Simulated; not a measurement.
**RaSi: finding the volume of zero pressure**

The cell of RaSi is brought to zero pressure in steps from a wide start, first on a coarse mesh.

Computed with an electronic-structure code (DFT PBE, scalar-relativistic, plane waves, PAW, unless a step's input says otherwise).

1 further run of the same task is left out (it didn't finish).

### Step 1. The structure to begin with

Symmetry: Cmcm, No. 63, orthorhombic system. The conventional cell has a = 5.129 Å, b = 13.552 Å, c = 5.053 Å, α = 90.00°, β = 90.00°, γ = 90.00°. Ra (site symmetry m2m) has 7 Si at 3.76 to 3.94 Å as nearest neighbours. Si (site symmetry m2m) has 2 Si at 3.06 Å and 7 Ra at 3.76 to 3.94 Å as nearest neighbours.

As a file:

```xyz
4
Lattice="2.5643 -6.7762 0.0000 2.5643 6.7762 0.0000 0.0000 0.0000 5.0534" Properties=species:S:1:pos:R:3 pbc="T T T"
Ra    2.5643   -4.8077    1.2634
Ra    2.5643    4.8077    3.7901
Si    2.5643   -0.8673    1.2634
Si    2.5643    0.8673    3.7901
```

### Step 2. Coarse mesh, 43.90 Å³/atom

Contents of input.yaml:

```yaml
crystal:
  lattice:
    - [2.5642639151, -6.7761590932, 0.0]
    - [2.5642639151, 6.7761590932, 0.0]
    - [0.0, 0.0, 5.0534476429]
  atoms:
    - { symbol: Ra, position: [0.85475, 0.14525, 0.25] }
    - { symbol: Ra, position: [0.14525, 0.85475, 0.75] }
    - { symbol: Si, position: [0.564, 0.436, 0.25] }
    - { symbol: Si, position: [0.436, 0.564, 0.75] }
basis:
  ecutwfc: 600
  ecutrho_ratio: 5
kpoints:
  mp_grid: { grid: [4, 4, 4] }
hamiltonian:
  xc: pbe
scf:
  occupations: { method: gaussian, width: 0.1 }
output:
  forces: true
  stress: true
  eigenvalues: true
relax:
  adjacent_minimum: "off"
  f_tol: 0.03
  max_steps: 40
  cell: { stress_tol: 0.3, fix: [volume] }
```

On the command line:

```
dft run input.yaml --threads 2 --pin off --max-ram 5632MiB --backend cpu --events-out ev --progress --plain --runs-dir out
```

Standard output:

```text
Warning: RAYON_NUM_THREADS=2 ignored (pool sized by the plan → 2); use --threads N
Engine: dft, aarch64-unknown-linux-gnu
Pseudopotentials: kind: paw
Pseudopotential: Ra, paw, valence charge 20, recommended cutoff 540 eV (normal), Ra.paw
Pseudopotential: Si, paw, valence charge 4, recommended cutoff 420 eV (normal), Si.paw
Functional definition: PBE
  parameter kappa = 0.804
  parameter beta = 0.06672455060314922
  exchange = pbe_x(kappa = kappa, mu = beta*pi^2/3)
  correlation = pbe_c(beta = beta)
Crystal: 4 atoms, lattice volume = 175.616 Å³
Basis set: ecut = 600 eV, 5889 PW (Γ), exchange–correlation on 144×144×96 points (8 copies of the dense FFT grid, shifted against one another)
Bands: 29, of which v1, the nominal top of the filled ones, is band 24 counted from 1 (23 counted from 0)
Symmetry: 8 space group operations
Space group: Cmcm (ITA 63), of the structure as read, at distance tolerance 5.6e-5 Å
k-points: 21 of 64
Non-local potential: Ra, projectors of the file, l = 0: 3, l = 1: 3, l = 2: 3, l = 3: 3
Non-local potential: Si, projectors of the file, l = 0: 2, l = 1: 2, l = 2: 2
PAW form: soft (Blöchl's): semilocal exchange-correlation on the pseudo side does not see the compensation charge
PAW one-centre angular grid: Ra, 590 points (default); XC on 64 Gauss nodes
PAW one-centre angular grid: Si, 110 points (default); XC on 64 Gauss nodes
Initial density: superposition of atomic densities (chi_scale 0.1, normalization cell, long waves kept (reshape's long-wave potential 0.02 eV rms))
Initial wavefunctions: pseudopotential atomic-orbital guess
Functional: x = pbe(κ = 0.804, μ = 0.2195149727645171), c = pbe(β = 0.06672455060314922)
SCF iter   1: F=—  HF=-31988.013765 eV  |F-HF|=—  |Δ(HF+E_count)|=         —  Δρ=1.45e-2  dr2=5.90e-1  ethr=3.10e-3  ⟨swp⟩=8.1  Hψ=2981  notcnv=0
preconditioner: auto → Resta (q_TF=auto, 2.198 Å⁻¹)  ε∞=3.3  [insulator: Δε(μ)=0.134 eV  Ē_g=9.138 eV  σ=0.100 eV  W_gap=0.55  n_scr=26 (ndim 8)  ℏωp=13.7 eV  f_vac=0.000  D(μ)=1.40/eV (n_scr^D=2)  ε∞_Penn≈3.3]
SCF iter   2: F=—  HF=-31987.956802 eV  |F-HF|=—  |Δ(HF+E_count)|=   5.70e-2  Δρ=8.73e-3  dr2=2.18e-1  ethr=1.23e-3  ⟨swp⟩=1.3  Hψ=791  notcnv=0  defer=2
preconditioner: auto → Kerker (q_TF=auto, 2.198 Å⁻¹)  [metal: Δε(μ)=0.081 eV  Ē_g=9.109 eV  σ=0.100 eV  W_gap=0.40  n_scr=26 (ndim 8)  ℏωp=13.7 eV  f_vac=0.000  D(μ)=1.78/eV (n_scr^D=8)]
SCF iter   3: F=—  HF=-31987.942979 eV  |F-HF|=—  |Δ(HF+E_count)|=   1.38e-2  Δρ=1.27e-3  dr2=4.84e-3  ethr=4.54e-4  ⟨swp⟩=2.1  Hψ=824  notcnv=0  defer=4
SCF iter   4: F=—  HF=-31987.945340 eV  |F-HF|=—  |Δ(HF+E_count)|=   2.36e-3  Δρ=4.59e-4  dr2=8.53e-4  ethr=1.01e-5  ⟨swp⟩=2.0  Hψ=833  notcnv=0  defer=4
SCF iter   5: F=—  HF=-31987.945737 eV  |F-HF|=—  |Δ(HF+E_count)|=   3.97e-4  Δρ=1.43e-4  dr2=4.72e-5  ethr=1.78e-6  ⟨swp⟩=2.0  Hψ=853  notcnv=0  defer=4
SCF iter   6: F=—  HF=-31987.945711 eV  |F-HF|=—  |Δ(HF+E_count)|=   2.55e-5  Δρ=5.20e-5  dr2=4.90e-6  ethr=9.83e-8  ⟨swp⟩=2.5  Hψ=1119  notcnv=0  defer=8
SCF iter   7: F=—  HF=-31987.945717 eV  |F-HF|=—  |Δ(HF+E_count)|=   5.53e-6  Δρ=1.29e-5  dr2=3.82e-7  ethr=1.02e-8  ⟨swp⟩=2.4  Hψ=1008  notcnv=0  defer=8
SCF iter   8: F=-31987.945717 eV  HF=-31987.945717 eV  |F-HF|=1.05e-8  |Δ(HF+E_count)|=   4.55e-7  Δρ=3.41e-6  dr2=2.57e-8  ethr=2.08e-10  ⟨swp⟩=10.5  Hψ=3463  notcnv=0
SCF 1 converged in 8 iterations: F = -31987.945717 eV  dr2 = 2.57e-8
relax step   1: F+E_penalty+E_count = -31987.94571708 eV  Δ(F+E_penalty+E_count) = +0.000e0 eV  max|allowed force component| = 7.534e-1 eV/Å  Δτ_max = 0.0000 Å  P = -4.800 GPa  Ω = 175.616 Å³  fix = [volume]  reactions: volume -4.800 GPa  (8 SCF iters, dr2 threshold 1.00e-7 eV, accepted)
Basis set: ecut = 600 eV, 5863 PW (Γ), exchange–correlation on 144×144×96 points (8 copies of the dense FFT grid, shifted against one another)
Initial density: handed on by an earlier stage of this run
Initial wavefunctions: those handed on with the density
iter 1 solved again at ethr=3.77e-4 eV; its pass at ethr=3.10e-3 eV (dr2=1.81e-1 eV) is discarded
SCF iter   1: F=—  HF=-31988.337140 eV  |F-HF|=—  |Δ(HF+E_count)|=         —  Δρ=6.16e-3  dr2=1.81e-1  ethr=3.77e-4  ⟨swp⟩=1.0  Hψ=4562  notcnv=0
preconditioner: auto → LDOS  [metal: Δε(μ)=0.071 eV  Ē_g=9.211 eV  σ=0.100 eV  W_gap=0.36  n_scr=26 (ndim 8)  ℏωp=13.7 eV  f_vac=0.015  D(μ)=1.89/eV (n_scr^D=8)  β→1.0]
SCF iter   2: F=—  HF=-31988.315803 eV  |F-HF|=—  |Δ(HF+E_count)|=   2.13e-2  Δρ=2.94e-3  dr2=5.96e-2  ethr=3.77e-4  ⟨swp⟩=3.3  Hψ=1075  notcnv=0
SCF iter   3: F=—  HF=-31988.302682 eV  |F-HF|=—  |Δ(HF+E_count)|=   1.31e-2  Δρ=1.21e-3  dr2=3.76e-3  ethr=1.24e-4  ⟨swp⟩=2.5  Hψ=1263  notcnv=0
SCF iter   4: F=—  HF=-31988.301790 eV  |F-HF|=—  |Δ(HF+E_count)|=   8.92e-4  Δρ=2.09e-4  dr2=9.54e-5  ethr=7.82e-6  ⟨swp⟩=2.0  Hψ=1119  notcnv=0
SCF iter   5: F=—  HF=-31988.301806 eV  |F-HF|=—  |Δ(HF+E_count)|=   1.59e-5  Δρ=4.29e-5  dr2=5.27e-6  ethr=1.99e-7  ⟨swp⟩=2.0  Hψ=733  notcnv=0
SCF iter   6: F=-31988.301810 eV  HF=-31988.301810 eV  |F-HF|=3.35e-9  |Δ(HF+E_count)|=   4.30e-6  Δρ=9.29e-6  dr2=2.70e-7  ethr=8.33e-10  ⟨swp⟩=10.7  Hψ=3426  notcnv=0
SCF 2 converged in 6 iterations: F = -31988.301810 eV  dr2 = 2.70e-7
relax step   2: F+E_penalty+E_count = -31988.30181029 eV  Δ(F+E_penalty+E_count) = -3.561e-1 eV  max|allowed force component| = 5.297e-1 eV/Å  Δτ_max = 0.1900 Å  P = -4.517 GPa  Ω = 175.616 Å³  energy of the carried Pulay correction = +5.563e-17 eV  fix = [volume]  reactions: volume -4.517 GPa  (6 SCF iters, dr2 threshold 4.00e-7 eV, accepted)
Basis set: ecut = 600 eV, 5895 PW (Γ), exchange–correlation on 144×144×96 points (8 copies of the dense FFT grid, shifted against one another)
iter 1 solved again at ethr=8.56e-5 eV; its pass at ethr=3.10e-3 eV (dr2=4.11e-2 eV) is discarded
SCF iter   1: F=—  HF=-31988.441321 eV  |F-HF|=—  |Δ(HF+E_count)|=         —  Δρ=3.40e-3  dr2=4.14e-2  ethr=8.56e-5  ⟨swp⟩=2.0  Hψ=4503  notcnv=0
preconditioner: auto → LDOS  [metal: Δε(μ)=0.014 eV  Ē_g=9.297 eV  σ=0.100 eV  W_gap=0.08  n_scr=26 (ndim 8)  ℏωp=13.7 eV  f_vac=0.027  D(μ)=2.94/eV (n_scr^D=12)  β→1.0]
SCF iter   2: F=—  HF=-31988.438101 eV  |F-HF|=—  |Δ(HF+E_count)|=   3.22e-3  Δρ=1.06e-3  dr2=4.52e-3  ethr=8.56e-5  ⟨swp⟩=2.0  Hψ=746  notcnv=0
SCF iter   3: F=—  HF=-31988.437768 eV  |F-HF|=—  |Δ(HF+E_count)|=   3.33e-4  Δρ=2.91e-4  dr2=2.68e-4  ethr=9.42e-6  ⟨swp⟩=2.0  Hψ=744  notcnv=0
SCF iter   4: F=—  HF=-31988.437806 eV  |F-HF|=—  |Δ(HF+E_count)|=   3.77e-5  Δρ=7.03e-5  dr2=1.71e-5  ethr=5.59e-7  ⟨swp⟩=2.0  Hψ=757  notcnv=0
SCF iter   5: F=—  HF=-31988.437808 eV  |F-HF|=—  |Δ(HF+E_count)|=   2.23e-6  Δρ=2.47e-5  dr2=8.75e-7  ethr=3.56e-8  ⟨swp⟩=2.6  Hψ=1034  notcnv=0
SCF iter   6: F=-31988.437808 eV  HF=-31988.437808 eV  |F-HF|=1.44e-8  |Δ(HF+E_count)|=   1.21e-7  Δρ=3.86e-6  dr2=2.56e-8  ethr=8.33e-10  ⟨swp⟩=8.6  Hψ=3378  notcnv=0
SCF 3 converged in 6 iterations: F = -31988.437808 eV  dr2 = 2.56e-8
relax step   3: F+E_penalty+E_count = -31988.43780789 eV  Δ(F+E_penalty+E_count) = -1.360e-1 eV  max|allowed force component| = 2.026e-1 eV/Å  Δτ_max = 0.1949 Å  P = -3.810 GPa  Ω = 175.616 Å³  energy of the carried Pulay correction = -2.700e-19 eV  fix = [volume]  reactions: volume -3.810 GPa  (6 SCF iters, dr2 threshold 4.00e-7 eV, accepted)
[... from here on, the SCF cycles and remarks between the steps are left out ...]
relax step   4: F+E_penalty+E_count = -31988.53053928 eV  Δ(F+E_penalty+E_count) = -9.273e-2 eV  max|allowed force component| = 1.683e-1 eV/Å  Δτ_max = 0.0252 Å  P = -3.532 GPa  Ω = 175.616 Å³  energy of the carried Pulay correction = +5.401e-19 eV  fix = [volume]  reactions: volume -3.532 GPa  (6 SCF iters, dr2 threshold 4.00e-7 eV, accepted)
relax step   5: F+E_penalty+E_count = -31988.63752955 eV  Δ(F+E_penalty+E_count) = -1.070e-1 eV  max|allowed force component| = 2.015e-1 eV/Å  Δτ_max = 0.0691 Å  P = -2.953 GPa  Ω = 175.616 Å³  fix = [volume]  reactions: volume -2.953 GPa  (6 SCF iters, dr2 threshold 4.00e-7 eV, accepted)
relax step   6: F+E_penalty+E_count = -31988.72403313 eV  Δ(F+E_penalty+E_count) = -8.650e-2 eV  max|allowed force component| = 1.579e-1 eV/Å  Δτ_max = 0.0795 Å  P = -1.918 GPa  Ω = 175.616 Å³  fix = [volume]  reactions: volume -1.918 GPa  (7 SCF iters, dr2 threshold 4.00e-7 eV, accepted)
relax step   7: F+E_penalty+E_count = -31988.78265458 eV  Δ(F+E_penalty+E_count) = -5.862e-2 eV  max|allowed force component| = 7.011e-2 eV/Å  Δτ_max = 0.0208 Å  P = -1.394 GPa  Ω = 175.616 Å³  fix = [volume]  reactions: volume -1.394 GPa  (6 SCF iters, dr2 threshold 4.00e-7 eV, accepted)
relax step   8: F+E_penalty+E_count = -31988.81964260 eV  Δ(F+E_penalty+E_count) = -3.699e-2 eV  max|allowed force component| = 6.819e-2 eV/Å  Δτ_max = 0.0489 Å  P = -0.881 GPa  Ω = 175.616 Å³  energy of the carried Pulay correction = -2.700e-19 eV  fix = [volume]  reactions: volume -0.881 GPa  (7 SCF iters, dr2 threshold 4.00e-7 eV, accepted)
relax step   9: F+E_penalty+E_count = -31988.82049478 eV  Δ(F+E_penalty+E_count) = -8.522e-4 eV  max|allowed force component| = 1.050e-1 eV/Å  Δτ_max = 0.0312 Å  P = -0.918 GPa  Ω = 175.616 Å³  energy of the carried Pulay correction = +5.401e-19 eV  fix = [volume]  reactions: volume -0.918 GPa  (7 SCF iters, dr2 threshold 4.00e-7 eV, accepted)
relax step  10: F+E_penalty+E_count = -31988.78503130 eV  Δ(F+E_penalty+E_count) = +3.546e-2 eV  max|allowed force component| = 3.360e-1 eV/Å  Δτ_max = 0.1235 Å  P = +0.599 GPa  Ω = 175.616 Å³  energy of the carried Pulay correction = +1.620e-18 eV  fix = [volume]  (8 SCF iters, dr2 threshold 4.00e-7 eV, rejected (line search))
relax step  11: F+E_penalty+E_count = -31988.82902631 eV  Δ(F+E_penalty+E_count) = -8.532e-3 eV  max|allowed force component| = 4.229e-2 eV/Å  Δτ_max = 0.0302 Å  P = -0.630 GPa  Ω = 175.616 Å³  energy of the carried Pulay correction = +5.401e-19 eV  fix = [volume]  reactions: volume -0.630 GPa  (9 SCF iters, accepted)
relax step  12: F+E_penalty+E_count = -31988.82963251 eV  Δ(F+E_penalty+E_count) = -6.062e-4 eV  max|allowed force component| = 2.532e-2 eV/Å  Δτ_max = 0.0129 Å  P = -0.664 GPa  Ω = 175.616 Å³  energy of the carried Pulay correction = +1.080e-18 eV  fix = [volume]  reactions: volume -0.664 GPa  (6 SCF iters, dr2 threshold 1.12e-7 eV, accepted)
Basis set: ecut = 600 eV, 5867 PW (Γ), exchange–correlation on 162×162×80 points (8 copies of the dense FFT grid, shifted against one another)
Initial wavefunctions: pseudopotential atomic-orbital guess (no wavefunctions were taken with the density)
iter 1 solved again at ethr=6.75e-5 eV; its pass at ethr=3.10e-3 eV (dr2=3.24e-2 eV) is discarded
SCF iter   1: F=—  HF=-31988.478401 eV  |F-HF|=—  |Δ(HF+E_count)|=         —  Δρ=7.26e-3  dr2=3.38e-2  ethr=6.75e-5  ⟨swp⟩=1.9  Hψ=3814  notcnv=0
preconditioner: auto → LDOS  [metal: Δε(μ)=0.070 eV  Ē_g=9.277 eV  σ=0.100 eV  W_gap=0.37  n_scr=32 (ndim 8)  ℏωp=13.7 eV  f_vac=0.099  D(μ)=2.89/eV (n_scr^D=18)  β→1.0]
SCF iter   2: F=—  HF=-31988.835596 eV  |F-HF|=—  |Δ(HF+E_count)|=   3.57e-1  Δρ=1.34e-3  dr2=2.72e-2  ethr=6.75e-5  ⟨swp⟩=2.3  Hψ=967  notcnv=0
SCF iter   3: F=—  HF=-31988.816870 eV  |F-HF|=—  |Δ(HF+E_count)|=   1.87e-2  Δρ=1.01e-3  dr2=9.21e-3  ethr=5.67e-5  ⟨swp⟩=1.3  Hψ=623  notcnv=0
SCF iter   4: F=—  HF=-31988.829990 eV  |F-HF|=—  |Δ(HF+E_count)|=   1.31e-2  Δρ=3.68e-4  dr2=6.70e-4  ethr=1.92e-5  ⟨swp⟩=1.7  Hψ=628  notcnv=0
SCF iter   5: F=—  HF=-31988.831956 eV  |F-HF|=—  |Δ(HF+E_count)|=   1.97e-3  Δρ=9.06e-5  dr2=5.95e-5  ethr=1.40e-6  ⟨swp⟩=2.0  Hψ=851  notcnv=0
SCF iter   6: F=—  HF=-31988.831969 eV  |F-HF|=—  |Δ(HF+E_count)|=   1.33e-5  Δρ=4.59e-5  dr2=1.11e-5  ethr=1.24e-7  ⟨swp⟩=2.8  Hψ=1166  notcnv=0
SCF iter   7: F=—  HF=-31988.831979 eV  |F-HF|=—  |Δ(HF+E_count)|=   9.42e-6  Δρ=1.92e-5  dr2=4.72e-6  ethr=2.31e-8  ⟨swp⟩=2.0  Hψ=1049  notcnv=0
SCF iter   8: F=—  HF=-31988.832015 eV  |F-HF|=—  |Δ(HF+E_count)|=   3.64e-5  Δρ=9.72e-6  dr2=1.76e-6  ethr=9.84e-9  ⟨swp⟩=1.0  Hψ=609  notcnv=0
SCF iter   9: F=—  HF=-31988.832015 eV  |F-HF|=—  |Δ(HF+E_count)|=   1.97e-7  Δρ=1.78e-6  dr2=5.82e-8  ethr=3.67e-9  ⟨swp⟩=1.3  Hψ=618  notcnv=0
SCF iter  10: F=—  HF=-31988.832015 eV  |F-HF|=—  |Δ(HF+E_count)|=   1.98e-9  Δρ=6.20e-7  dr2=2.48e-9  ethr=1.21e-10  ⟨swp⟩=2.0  Hψ=809  notcnv=0
SCF iter  11: F=—  HF=-31988.832015 eV  |F-HF|=—  |Δ(HF+E_count)|=  1.38e-10  Δρ=4.15e-7  dr2=2.33e-9  ethr=3.00e-12  ⟨swp⟩=5.6  Hψ=2347  notcnv=0
SCF iter  12: F=-31988.832015 eV  HF=-31988.832015 eV  |F-HF|=1.46e-11  |Δ(HF+E_count)|=  1.09e-10  Δρ=7.99e-8  dr2=2.01e-11  ethr=3.00e-12  ⟨swp⟩=3.0  Hψ=2102  notcnv=0
the search or the solves at the SCF's close seem to have found levels that the self-consistency loop had missed (the run counts 1). By its estimate they hold under 1e-12 electrons; where the run keeps them, the occupations were computed again with them
SCF 13 converged in 12 iterations: F = -31988.832015 eV  dr2 = 2.01e-11
relax step  13: F+E_penalty+E_count = -31988.83201511 eV  Δ(F+E_penalty+E_count) = -2.383e-3 eV  max|allowed force component| = 2.530e-2 eV/Å  Δτ_max = 0.0000 Å  P = -0.632 GPa  Ω = 175.616 Å³  fix = [volume]  reactions: volume -0.632 GPa  stress off target by 8.26e-2 GPa on what of the cell is left free  SCF on the basis re-selected at this cell (its energy is not comparable with the rows above)  (12 SCF iters)
basis re-selected at this cell: Δ(F+E_penalty+E_count) = -2.383e-3 eV, ΔP = +0.032 GPa vs the last step (what re-selecting the basis moved, of the pressure what is left beyond the Pulay correction that the steps carried, after the strain that the cell walked since its last selection, with what the two solves' SCF thresholds leave and, on support functions, any second-order correction that the steps lacked; it is no measure of the basis error at this ecutwfc). The dense FFT grid was sized anew with the basis: this SCF ran on 81×81×40 points, the steps before it on 72×72×48, so part of this shift can come from that change (see relax.cell in the input reference). This SCF's stress stands 8.26e-2 GPa from its target on what of the cell is left free (relax.cell.stress_tol is 3.00e-1 GPa) and its largest allowed force component is 2.53e-2 eV/Å (relax.f_tol is 3.00e-2 eV/Å): within both
SCF converged after 12 iterations
Free energy (F): -31988.832015 eV
Harris-Foulkes:  -31988.832015 eV  (|F-HF|=1.46e-11)
Internal energy: -31988.818663 eV  (E = F + TS)
E sigma→0 (E₀):  -31988.825339 eV
Entropy (-TS):   -0.013352 eV (-3.338 meV/atom)
Fermi energy:    7.083207 eV
--- Per-component energies (eV) ---
  E_band       = -1249.814492
  E_kinetic    = 726.782473
  E_local      = -7395.017456  (includes V_loc(G=0)·N_el)
  E_nonlocal   = 1021.887448
  E_hartree    = 2862.781767
  E_xc         = -1305.348600
  E_vxc        = -480.699090  (∫ρ·V_xc dr)
  E_paw        = -23881.691224  (= ΣΔE_a)
  E_vpaw       = -848.331707  (= ΣTr[D̂ρ^β])
  E_aug_tail   = 0.000460  (compensation charges beyond the density's cutoff)
  E_ewald      = -4018.213532
  E_smearing   = -0.013352  (= −TS)
  E_closure    = -0.000000  (closes the sum)
  Σ components = -31988.832015   (vs F -31988.832015, Δ=0.00e0)
--- Forces (eV/Å), atoms counted from 1 ---
  atom   1  Ra     0.00000000     0.00924759     0.00000000
  atom   2  Ra    -0.00000000    -0.00924759    -0.00000000
  atom   3  Si     0.00000000     0.02529913    -0.00000000
  atom   4  Si    -0.00000000    -0.02529913     0.00000000
  max |Σ_I F_I| component: 6.94e-18 eV/Å
--- Stress (GPa, compression-positive) ---
       -0.627518       0.000000       0.000000
        0.000000      -0.553235       0.000000
        0.000000       0.000000      -0.714333
  P = ⅓ Tr σ = -0.6317 GPa (-6.317 kbar)
--- Band table (eV; the first three rows and the last of 21) ---
  k-point 0: bands = ["-57.1592", "-57.1592", "-57.1548", "-57.1548", "-57.1547", "-57.1547", "-57.1475", "-57.1475", "-57.1430", "-57.1430", "-23.1433", "-23.1295", "-5.3904", "-4.9014", "-4.8405", "-4.8308", "-4.7004", "-4.6235", "-1.8588", "2.3369", "4.8340", "5.4413", "5.4587", "6.4055", "7.3063", "7.9315", "8.7524", "9.3525", "10.2774"]
  k-point 1: bands = ["-57.1592", "-57.1592", "-57.1548", "-57.1548", "-57.1547", "-57.1547", "-57.1474", "-57.1474", "-57.1430", "-57.1430", "-23.1297", "-23.1198", "-5.3136", "-5.0654", "-4.9431", "-4.8493", "-4.8412", "-4.7988", "-1.3633", "1.7988", "3.9264", "5.6447", "6.1444", "7.0748", "7.6200", "7.9370", "8.4620", "9.1024", "9.9272"]
  k-point 2: bands = ["-57.1592", "-57.1592", "-57.1548", "-57.1548", "-57.1547", "-57.1547", "-57.1473", "-57.1473", "-57.1431", "-57.1431", "-23.1131", "-23.1131", "-5.3884", "-5.3884", "-4.9505", "-4.9505", "-4.7812", "-4.7812", "-0.0628", "-0.0628", "5.2305", "5.2305", "6.2465", "6.2465", "7.4376", "7.4376", "9.0760", "9.0760", "9.6667"]
  k-point 20: bands = ["-57.1592", "-57.1592", "-57.1548", "-57.1548", "-57.1547", "-57.1547", "-57.1473", "-57.1473", "-57.1431", "-57.1431", "-23.1131", "-23.1131", "-5.4029", "-5.4029", "-4.9323", "-4.9323", "-4.7812", "-4.7812", "-0.0672", "-0.0672", "5.1854", "5.1854", "6.2636", "6.2636", "7.4562", "7.4562", "8.7042", "8.7042", "10.0064"]
--- Relaxed structure (12 steps of the walk, 11 accepted, 1 SCFs on fresh bases) ---
  F+E_penalty+E_count = -31988.83201511 eV   max|allowed force component| = 2.530e-2 eV/Å   (the final SCF, on the basis selected at the relaxed cell)
  cell:  # Å, volume = 175.6160 Å³
    - [2.3693285368821475, -8.657317627355502, 0.0]
    - [2.3693285368821475, 8.657317627355502, 0.0]
    - [0.0, 0.0, 4.280805032687257]
  atoms:
    - { symbol: Ra, position: [0.8862833744999515, 0.11371662550004835, 0.25] }
    - { symbol: Ra, position: [0.11371662550004835, 0.8862833744999515, 0.75] }
    - { symbol: Si, position: [0.5356586873140008, 0.464341312685999, 0.25] }
    - { symbol: Si, position: [0.464341312685999, 0.5356586873140008, 0.75] }
```

Wall time 1.8 min (2 threads of Arm Neoverse V1, shared host); peak memory 0.95 GiB.

The steps of the relaxation:

```csv
step,E - E(step 1) (eV/cell),largest force component (eV/Å),pressure (GPa),volume (Å³)
1,0.0000,0.7534,-4.80,175.62
2,-0.3561,0.5297,-4.52,175.62
3,-0.4921,0.2026,-3.81,175.62
4,-0.5848,0.1683,-3.53,175.62
5,-0.6918,0.2015,-2.95,175.62
6,-0.7783,0.1579,-1.92,175.62
7,-0.8369,0.0701,-1.39,175.62
8,-0.8739,0.0682,-0.88,175.62
9,-0.8748,0.1050,-0.92,175.62
10,-0.8393,0.3360,0.60,175.62
11,-0.8833,0.0423,-0.63,175.62
12,-0.8839,0.0253,-0.66,175.62
13,-0.8863,0.0253,-0.63,175.62
```

Step 1 is the start. Step 13 repeats the geometry before it on a plane-wave basis chosen anew for that cell, so its energy need not be comparable with the rows above. Step 10 was tried and not accepted.

Lengths and angles in the start's conventional setting:

|  | before | after | change |
| --- | --- | --- | --- |
| a (Å) | 5.129 | 4.739 | -7.6 % |
| b (Å) | 13.552 | 17.315 | +27.8 % |
| c (Å) | 5.053 | 4.281 | -15.3 % |
| volume (Å³/atom) | 43.90 | 43.90 | 0.0 % |
| shortest distance (Å) | 3.065 | 2.471 | -19.4 % |
| space group (0.01 Å) | Cmcm | Cmcm | same |

Forces and stress were held to the start's 8 operations: a distortion of lower symmetry was not tested.

### Step 3. Coarse mesh, 43.72 Å³/atom

Contents of input.yaml:

```yaml
crystal:
  lattice:
    - [2.3659978725, -8.6451476734, 0.0]
    - [2.3659978725, 8.6451476734, 0.0]
    - [0.0, 0.0, 4.2747873258]
  atoms:
    - { symbol: Ra, position: [0.8862833745, 0.1137166255, 0.25] }
    - { symbol: Ra, position: [0.1137166255, 0.8862833745, 0.75] }
    - { symbol: Si, position: [0.5356586873, 0.4643413127, 0.25] }
    - { symbol: Si, position: [0.4643413127, 0.5356586873, 0.75] }
basis:
  ecutwfc: 600
  ecutrho_ratio: 5
kpoints:
  mp_grid: { grid: [4, 4, 4] }
hamiltonian:
  xc: pbe
scf:
  occupations: { method: gaussian, width: 0.1 }
output:
  forces: true
  stress: true
  eigenvalues: true
relax:
  adjacent_minimum: "off"
  f_tol: 0.03
  max_steps: 40
  cell: { stress_tol: 0.3, fix: [volume] }
```

On the command line:

```
dft run input.yaml --threads 2 --pin off --max-ram 5632MiB --backend cpu --events-out ev --progress --plain --runs-dir out
```

Standard output (excerpt; [...] marks lines left out):

```text
[...]
relax step   2: F+E_penalty+E_count = -31988.83469512 eV  Δ(F+E_penalty+E_count) = -3.158e-9 eV  max|allowed force component| = 2.890e-2 eV/Å  Δτ_max = 0.0000 Å  P = -0.529 GPa  Ω = 174.876 Å³  fix = [volume]  reactions: volume -0.529 GPa  stress off target by 7.21e-2 GPa on what of the [...]
SCF converged after 3 iterations
Free energy (F): -31988.834695 eV
[...]
E sigma→0 (E₀):  -31988.828111 eV
[...]
  cell:  # Å, volume = 174.8764 Å³
    - [2.3659978725, -8.6451476734, 0.0]
    - [2.3659978725, 8.6451476734, 0.0]
    - [0.0, 0.0, 4.2747873258]
  atoms:
    - { symbol: Ra, position: [0.8862833745, 0.11371662549999995, 0.25] }
    - { symbol: Ra, position: [0.11371662549999995, 0.8862833745, 0.75] }
    - { symbol: Si, position: [0.5356586873, 0.46434131269999995, 0.25] }
    - { symbol: Si, position: [0.46434131269999995, 0.5356586873, 0.75] }
```

Run time: 15 s. Hardware: 2 threads of Arm Neoverse V1, shared host; peak memory 0.92 GiB.

[end of part 1 of 2]
